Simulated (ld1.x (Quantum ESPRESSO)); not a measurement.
# A PAW potential for Tb, from input to tests

Do these settings give a usable potential? It is generated, then checked for transferability, scattering, ghosts and hardness.

The numbers are computed with ld1.x (Quantum ESPRESSO) 7.5 (PBE, scalar-relativistic, spin-unpolarised reference atom).

## 1. The atom and the settings

The settings as typed:

| Item | Value |
| --- | --- |
| element | terbium (Tb, Z = 65) |
| type | PAW |
| frozen core | [Xe] |
| valence charge | 11 |
| reference configuration | 4f9 5d0 6s0 6p0 (charge +2) |
| partial waves | 6s (bound, empty): rcut 2.55, rcutus 3.50 bohr; 6s channel at 3.15 Ry: rcut 2.55, rcutus 3.50 bohr; 6p (bound, empty): rcut 3.10, rcutus 4.00 bohr; 6p channel at 1.45 Ry: rcut 3.10, rcutus 4.00 bohr; 5d (bound, empty): rcut 2.75, rcutus 3.60 bohr; 5d channel at 1.85 Ry: rcut 2.75, rcutus 3.60 bohr; 4f (bound): rcut 1.10, rcutus 1.25 bohr; 4f channel at 3.4 Ry: rcut 1.10, rcutus 1.25 bohr |
| local potential | all-electron potential smoothed inside 1.65 bohr (lloc = -2) |
| core correction | Bessel-smoothed model core inside 1.00 bohr |
| augmentation charge | PSQ, inside the norm-conserving radii |

The outer shells as boxes (Hund's rule for the drawing; the calculation is spin-unpolarised):

```
[Xe] core
4f [↑↓][↑↓][↑ ][↑ ][↑ ][↑ ][↑ ]
5d [  ][  ][  ][  ][  ]
6s [  ]
6p [  ][  ][  ]
```

An earlier all-electron run gives the scale for the radii.

All-electron outer shells of the reference configuration (PBE, scalar-relativistic, ld1.x):

```tsv
shell	level (eV)	outermost node (bohr)	outermost maximum (bohr)
5s	-61.42	0.64	1.18
5p	-38.69	0.69	1.35
4f	-16.82	–	0.56
6s	-14.33	1.58	3.08
5d	-13.59	0.78	1.94
6p	-10.06	1.88	3.76
```

## 2. Generation

File Tb.in:

```
 &input
   title='Tb', zed=65., rel=1, dft='PBE', iswitch=3,
   config='[Xe] 4f9 5d0 6s0 6p0',
   nld=4, rlderiv=4.35, eminld=-3.0, emaxld=5.0, deld=0.02
 /
 &inputp
   pseudotype=3, lpaw=.true., tm=.true., lloc=-2, rcloc=1.65,
   nlcc=.true., new_core_ps=.true., rcore=1.00,
   which_augfun='PSQ', rmatch_augfun_nc=.true.,
   file_pseudopw='Tb.UPF', file_wfcaegen='ae.wfc', file_wfcncgen='nc.wfc', file_beta='beta', file_chi='chi', file_wfcusgen='us.wfc'
 /
8
6S  1  0   0.00   0.00  2.55  3.50  0.0
6S  1  0   0.00   3.15  2.55  3.50  0.0
6P  2  1   0.00   0.00  3.10  4.00  0.0
6P  2  1   0.00   1.45  3.10  4.00  0.0
5D  3  2   0.00   0.00  2.75  3.60  0.0
5D  3  2   0.00   1.85  2.75  3.60  0.0
4F  4  3   9.00   0.00  1.10  1.25  0.0
4F  4  3   0.00   3.40  1.10  1.25  0.0
 &test
   configts(1)='4f9 5d0 6s0 6p0'
 /
```

Launch:

```
ld1.x < Tb.in > Tb.out
```

Output in Tb.out (without the banner and most projector matrices):

```text
     Program LD1 v.7.5
     --------------------------- All-electron run ----------------------------

     Tb
     scalar relativistic calculation

     atomic number is 65.00
     dft =PBE   lsd =0 sic =0 latt =0  beta=0.20 tr2=1.0E-14
     Exchange-correlation= PBE
                           (   1   4   3   4   0   0   0)
     mesh =1263 r(mesh) =  99.54529 a.u. xmin = -7.00 dx = 0.01250
     1 Ry =  13.60569312 eV, c = 137.03599908

     n l     nl                  e(Ry)          e(Ha)          e(eV)
     1 0     1S 1( 2.00)     -3812.8265     -1906.4133    -51876.1475
     2 0     2S 1( 2.00)      -632.8856      -316.4428     -8610.8476
     2 1     2P 1( 6.00)      -562.4439      -281.2219     -7652.4391
     3 0     3S 1( 2.00)      -141.1531       -70.5766     -1920.4860
     3 1     3P 1( 6.00)      -119.4333       -59.7167     -1624.9734
     4 0     4S 1( 2.00)       -28.7661       -14.3830      -391.3821
     4 1     4P 1( 6.00)       -21.6179       -10.8089      -294.1259
     3 2     3D 1(10.00)       -91.1530       -45.5765     -1240.1999
     5 0     5S 1( 2.00)        -4.5144        -2.2572       -61.4211
     5 1     5P 1( 6.00)        -2.8437        -1.4219       -38.6911
     4 2     4D 1(10.00)       -11.8110        -5.9055      -160.6971
     4 3     4F 1( 9.00)        -1.2365        -0.6183       -16.8238
     5 2     5D 1( 0.00)        -0.9987        -0.4993       -13.5878
     6 0     6S 1( 0.00)        -1.0534        -0.5267       -14.3328
     6 1     6P 1( 0.00)        -0.7392        -0.3696       -10.0568

     final scf error:  7.7E-15 reached in  31 iterations

     Etot =  -23416.590081 Ry,  -11708.295041 Ha, -318598.938634 eV

     Ekin =   25205.626224 Ry,   12602.813112 Ha,  342940.015372 eV
     Encl =  -57165.593626 Ry,  -28582.796813 Ha, -777777.524076 eV
     Eh   =    9054.550742 Ry,    4527.275371 Ha,  123193.438756 eV
     Exc  =    -511.173420 Ry,    -255.586710 Ha,   -6954.868686 eV

     normalization and overlap integrals

     s(1S/1S) =  1.000000  <r> =   0.0215  <r2> =    0.0006  r(max) =   0.0136
     s(2S/2S) =  1.000000  <r> =   0.0915  <r2> =    0.0099  r(max) =   0.0772
     s(2P/2P) =  1.000000  <r> =   0.0809  <r2> =    0.0080  r(max) =   0.0632
     s(3S/3S) =  1.000000  <r> =   0.2393  <r2> =    0.0655  r(max) =   0.2205
     s(3P/3P) =  1.000000  <r> =   0.2381  <r2> =    0.0657  r(max) =   0.2150
     s(4S/4S) =  1.000000  <r> =   0.5415  <r2> =    0.3309  r(max) =   0.5031
     s(4P/4P) =  1.000000  <r> =   0.5737  <r2> =    0.3744  r(max) =   0.5289
     s(3D/3D) =  1.000000  <r> =   0.2165  <r2> =    0.0551  r(max) =   0.1761
     s(5S/5S) =  1.000000  <r> =   1.3251  <r2> =    1.9764  r(max) =   1.1772
     s(5P/5P) =  1.000000  <r> =   1.5607  <r2> =    2.7670  r(max) =   1.3507
     s(4D/4D) =  1.000000  <r> =   0.6239  <r2> =    0.4520  r(max) =   0.5491
     s(4F/4F) =  1.000000  <r> =   0.8936  <r2> =    1.0849  r(max) =   0.5561
     s(5D/5D) =  1.000000  <r> =   2.4851  <r2> =    7.2370  r(max) =   1.9408
     s(6S/6S) =  1.000000  <r> =   3.4242  <r2> =   13.0916  r(max) =   3.0821
     s(6P/6P) =  1.000000  <r> =   4.2003  <r2> =   19.7517  r(max) =   3.7645

     ------------------------ End of All-electron run ------------------------

     --------------------- Generating PAW atomic setup --------------------

      Generating local potential from pseudized AE potential:
      Matching radius rcloc =   1.6500
      Enforcing V''(0)=0 (lloc=-2)

      Local pseudo, rcloc= 1.650 Estimated cut-off energy=    11.61 Ry

      Computing core charge for nlcc:

       r > 1.00 : true rho core
      Core charge pseudized with two Bessel functions
      Integrated core pseudo-charge :  21.20
      Wfc-us  6S rcutus= 3.492  Estimated cut-off energy=     3.86 Ry
      Wfc-us  6S rcutus= 3.492  Estimated cut-off energy=     4.59 Ry
      Wfc-us  6P rcutus= 3.958  Estimated cut-off energy=     4.85 Ry
      Wfc-us  6P rcutus= 3.958  Estimated cut-off energy=    10.10 Ry
      Wfc-us  5D rcutus= 3.581  Estimated cut-off energy=     9.24 Ry
      Wfc-us  5D rcutus= 3.581  Estimated cut-off energy=    10.92 Ry
      Wfc-us  4F rcutus= 1.253  Estimated cut-off energy=   100.70 Ry
      Wfc-us  4F rcutus= 1.253  Estimated cut-off energy=    85.78 Ry

     Required augmentation: PSQ   radius:    4.000000
      Problem with multipole  4  1:  6  2 l3=  1      0.0000150
      Problem with multipole  4  1:  6  2 l3=  3      0.0001105

     Q pseudized with Bessel functions
     Expected ecutrho=     502.1178 due to l1=  2   l2=  3

     Estimated PAW energy = -575.461203 Ryd

     The PAW screened D coefficients
     1.58269     5.37961     0.00000     0.00000     0.00000     0.00000
     0.00000     0.00000
     5.37961    20.52204     0.00000     0.00000     0.00000     0.00000
     0.00000     0.00000
     0.00000     0.00000     0.47460     0.38075     0.00000     0.00000
     0.00000     0.00000
     0.00000     0.00000     0.38075     0.51594     0.00000     0.00000
     0.00000     0.00000
     0.00000     0.00000     0.00000     0.00000    -0.35040    -0.13949
     0.00000     0.00000
     0.00000     0.00000     0.00000     0.00000    -0.13949     0.35277
     0.00000     0.00000
     0.00000     0.00000     0.00000     0.00000     0.00000     0.00000
    -5.13160    -0.67039
     0.00000     0.00000     0.00000     0.00000     0.00000     0.00000
    -0.67039     0.58999

     The PAW descreened D coefficients (US)
     0.95229     0.73783     0.00000     0.00000     0.00000     0.00000
     0.00000     0.00000
     0.73783     3.36709     0.00000     0.00000     0.00000     0.00000
     0.00000     0.00000
     0.00000     0.00000     0.73385    -1.11597     0.00000     0.00000
     0.00000     0.00000
     0.00000     0.00000    -1.11597    -0.66991     0.00000     0.00000
     0.00000     0.00000
     0.00000     0.00000     0.00000     0.00000     0.99623     1.51397
     0.00000     0.00000
     0.00000     0.00000     0.00000     0.00000     1.51397     1.83769
     0.00000     0.00000
     0.00000     0.00000     0.00000     0.00000     0.00000     0.00000
     0.10156     3.12673
     0.00000     0.00000     0.00000     0.00000     0.00000     0.00000
     3.12673     3.11950

     ------------------- End of pseudopotential generation -------------------

     [... the all-electron block is printed once more ...]


     Computing logarithmic derivative in   4.34655
     Computing logarithmic derivative in   4.34655
     Computing the partial wave expansion
     R is outside the sphere for l=    0 j= 0.00
     R is outside the sphere for l=    0 j= 0.00
     R is outside the sphere for l=    1 j= 0.00
     R is outside the sphere for l=    1 j= 0.00
     R is outside the sphere for l=    2 j= 0.00
     R is outside the sphere for l=    2 j= 0.00
     R is outside the sphere for l=    3 j= 0.00
     R is outside the sphere for l=    3 j= 0.00

     ---------------------- Testing the pseudopotential ----------------------

     Tb
     scalar relativistic calculation

     atomic number is 65.00   valence charge is 11.00
     dft = SLA  PW   PBX  PBC   lsd =0 sic =0 latt =0  beta=0.20 tr2=1.0E-14
     mesh =1263 r(mesh) =  99.54529 xmin = -7.00 dx = 0.01250

     n l     nl             e AE (Ry)        e PS (Ry)    De AE-PS (Ry)
     4 3     4F   1( 9.00)       -1.23653       -1.23653        0.00001
     3 2     5D   1( 0.00)       -0.99868       -0.99869        0.00000
     1 0     6S   1( 0.00)       -1.05344       -1.05345        0.00000
     2 1     6P   1( 0.00)       -0.73916       -0.73917        0.00001

     eps = 1.0E-14  iter =  4

     Etot =  -23416.590081 Ry,  -11708.295041 Ha, -318598.938634 eV
     Etotps =  -575.461207 Ry,    -287.730604 Ha,   -7829.548588 eV

     Ekin =     360.634202 Ry,     180.317101 Ha,    4906.678279 eV
     Encl =    -510.755408 Ry,    -255.377704 Ha,   -6949.181340 eV
     Ehrt =      85.833408 Ry,      42.916704 Ha,    1167.823005 eV
     Ecxc =    -511.173409 Ry,    -255.586704 Ha,   -6954.868532 eV
     (Ecc =     -44.086219 Ry,     -22.043110 Ha,    -599.823573 eV)

     ---------------------- End of pseudopotential test ----------------------
```

Wall time 3.9 s (1 thread of Intel Xeon 6975P-C, shared host). (Generation and the later configuration tests together.)

All-electron and pseudo partial waves u(r) = r·R(r), from the program's wave files:

```csv
r (bohr),6p AE,6p PS,4f AE,4f PS
0.200,-0.0998,0.0044,0.3988,0.0115
0.400,0.1550,0.0175,0.9615,0.1400
0.600,0.0766,0.0387,1.0629,0.4458
0.800,-0.1257,0.0674,0.9470,0.7272
1.000,-0.2563,0.1024,0.7895,0.7677
1.200,-0.2881,0.1428,0.6456,0.6457
1.400,-0.2454,0.1870,0.5257,0.5257
1.600,-0.1577,0.2337,0.4286,0.4286
1.800,-0.0486,0.2815,0.3504,0.3504
2.000,0.0658,0.3289,0.2875,0.2875
2.200,0.1755,0.3748,0.2367,0.2367
2.400,0.2746,0.4179,0.1957,0.1957
2.600,0.3600,0.4572,0.1623,0.1623
2.800,0.4305,0.4918,0.1350,0.1350
3.000,0.4859,0.5210,0.1126,0.1126
3.200,0.5267,0.5442,0.0940,0.0940
3.400,0.5538,0.5607,0.0786,0.0786
3.600,0.5686,0.5704,0.0657,0.0657
3.800,0.5727,0.5728,0.0549,0.0549
4.000,0.5678,0.5678,0.0458,0.0458
4.200,0.5555,0.5555,0.0382,0.0382
4.400,0.5374,0.5374,0.0319,0.0319
4.600,0.5150,0.5150,0.0265,0.0265
4.800,0.4894,0.4894,0.0221,0.0221
5.000,0.4618,0.4618,0.0184,0.0184
5.200,0.4330,0.4330,0.0153,0.0153
```

## 3. Configuration tests

File Tb.test.in:

```
 &input
   title='Tb', zed=65., rel=1, dft='PBE', iswitch=2,
   config='[Xe] 4f9 5d0 6s0 6p0'
 /
 &test
   file_pseudo='Tb.UPF', nconf=8,
   configts(1)='4f9 5d0 6s0 6p0',
   configts(2)='4f9 5d0 6s2 6p0',
   configts(3)='4f9 5d0 6s1 6p0',
   configts(4)='4f8 5d0 6s0 6p0',
   configts(5)='4f8 5d1 6s1 6p0',
   configts(6)='4f9 5d0 6s0 6p1',
   configts(7)='4f10 5d0 6s0 6p0',
   configts(8)='4f8 5d0 6s2 6p0'
 /
```

Launch:

```
ld1.x < Tb.test.in > Tb.test.out
```

Tb.test.out, the pseudopotential blocks:

```text
     ---------------------- Testing the pseudopotential ----------------------

     Tb
     scalar relativistic calculation

     atomic number is 65.00   valence charge is 11.00
     dft =SLA  PW   PBX  PBC   lsd =0 sic =0 latt =0  beta=0.20 tr2=1.0E-14
     mesh =1263 r(mesh) =  99.54529 xmin = -7.00 dx = 0.01250

     n l     nl             e AE (Ry)        e PS (Ry)    De AE-PS (Ry)
     4 3     4F   1( 9.00)       -1.23653       -1.23653        0.00001
     3 2     5D   1( 0.00)       -0.99868       -0.99869        0.00000
     1 0     6S   1( 0.00)       -1.05344       -1.05345        0.00000
     2 1     6P   1( 0.00)       -0.73916       -0.73917        0.00001

     eps = 6.5E-15  iter =  5

     Etot =  -23416.590081 Ry,  -11708.295041 Ha, -318598.938631 eV
     Etotps =  -575.461207 Ry,    -287.730603 Ha,   -7829.548585 eV

     Ekin =     360.634202 Ry,     180.317101 Ha,    4906.678279 eV
     Encl =    -510.755408 Ry,    -255.377704 Ha,   -6949.181337 eV
     Ehrt =      85.833408 Ry,      42.916704 Ha,    1167.823004 eV
     Ecxc =    -511.173409 Ry,    -255.586704 Ha,   -6954.868532 eV
     (Ecc =     -44.086219 Ry,     -22.043110 Ha,    -599.823573 eV)

     ---------------------- End of pseudopotential test ----------------------
```

7 tests gave no usable energy difference (4f9 5d0 6s2 6p0; 4f9 5d0 6s1 6p0; 4f8 5d0 6s0 6p0; 4f8 5d1 6s1 6p0; others); the test run stopped with "negative rho".

## 4. Logarithmic derivatives

Taken from the files of the generation run. The phase is arctan(r·u′/u) with u = r·R, unwrapped, with energies in Ry. A pole is an energy at which the radial function vanishes at the test radius. The pseudo phase is shifted by a multiple of π to meet the all-electron one at the reference energy. Levels narrower than the energy grid can be missing from the poles. Left out: s, where the overlap operator is not positive , so their phases aren't trusted. The last column is the largest difference on the grid between −1 and +1 Ry.

```tsv
channel	radius (bohr)	reference (Ry)	poles AE	poles PS	window around the reference with phases within 0.05 rad (Ry)	largest difference near zero (rad)
p	4.35	-0.74	-2.85, -0.02, 3.24	-0.14, 0.06, 3.19	-2.8 to -0.1	3.139
d	4.35	-1.00	-0.89, 1.23, 4.76	-0.89, 1.22, 4.52	below -0.1	0.073
f	4.35	-1.24	-1.23, 0.69, 3.22	-1.23, 0.69, 3.22	below 4.8	0.006
```

Phases (rad) along the scan:

```csv
E (Ry),p AE,p PS,f AE,f PS
-3.00,1.400,-1.734,1.428,1.428
-2.52,-1.754,-1.759,1.413,1.413
-2.04,-1.797,-1.800,1.391,1.391
-1.56,-1.881,-1.885,1.357,1.357
-1.08,-2.206,-2.211,-1.834,-1.834
-0.60,-4.271,-4.273,-1.990,-1.990
-0.12,-4.680,-4.741,-3.118,-3.112
0.36,-4.808,-7.943,-4.552,-4.551
0.84,-4.955,-8.094,-4.761,-4.760
1.32,-5.615,-8.755,-4.941,-4.938
1.80,-7.481,-10.622,-6.191,-6.163
2.28,-7.724,-10.866,-7.636,-7.634
2.76,-7.805,-10.948,-7.788,-7.787
3.24,-7.854,-11.000,-7.856,-7.856
3.72,-7.895,-11.050,-7.913,-7.913
4.20,-7.942,-11.131,-7.996,-7.995
4.68,-8.025,-11.556,-8.278,-8.268
```

## 5. Cutoff and ghost test in a Bessel basis

A separate test, outside the generator: the pseudo-atom's Hamiltonian at the reference potential is diagonalised in spherical Bessel functions j_l(qr) that vanish at 20 bohr, with q² up to the cutoff.

No cutoffs are read. The overlap operator is not positive in s (lowest eigenvalue -0.031), so the test is not defined there. The ghost test is not conclusive.

## 6. What came out

| quantity | value |
| --- | --- |
| cutoffs | not determined |
| bound ghosts | not determined |
| configuration tests | no usable energy difference |
| largest phase difference near zero energy, channels read | 3.139 rad |
| lowest eigenvalue of the overlap (Bessel basis) | -0.031 (s) |
| density cutoff estimated by the generator | 502 Ry |

What this shows: The overlap operator is not positive definite in s, so a plane-wave run would break down once the basis is large enough. The test run broke off, so later configurations gave nothing; no test gave an energy difference. No cutoffs are read. Ghosts could not be judged. Near zero energy the largest phase difference among the channels read is 3.14 rad, in the p channel. A step near π is an extra or missing state, not a misfit of shape.
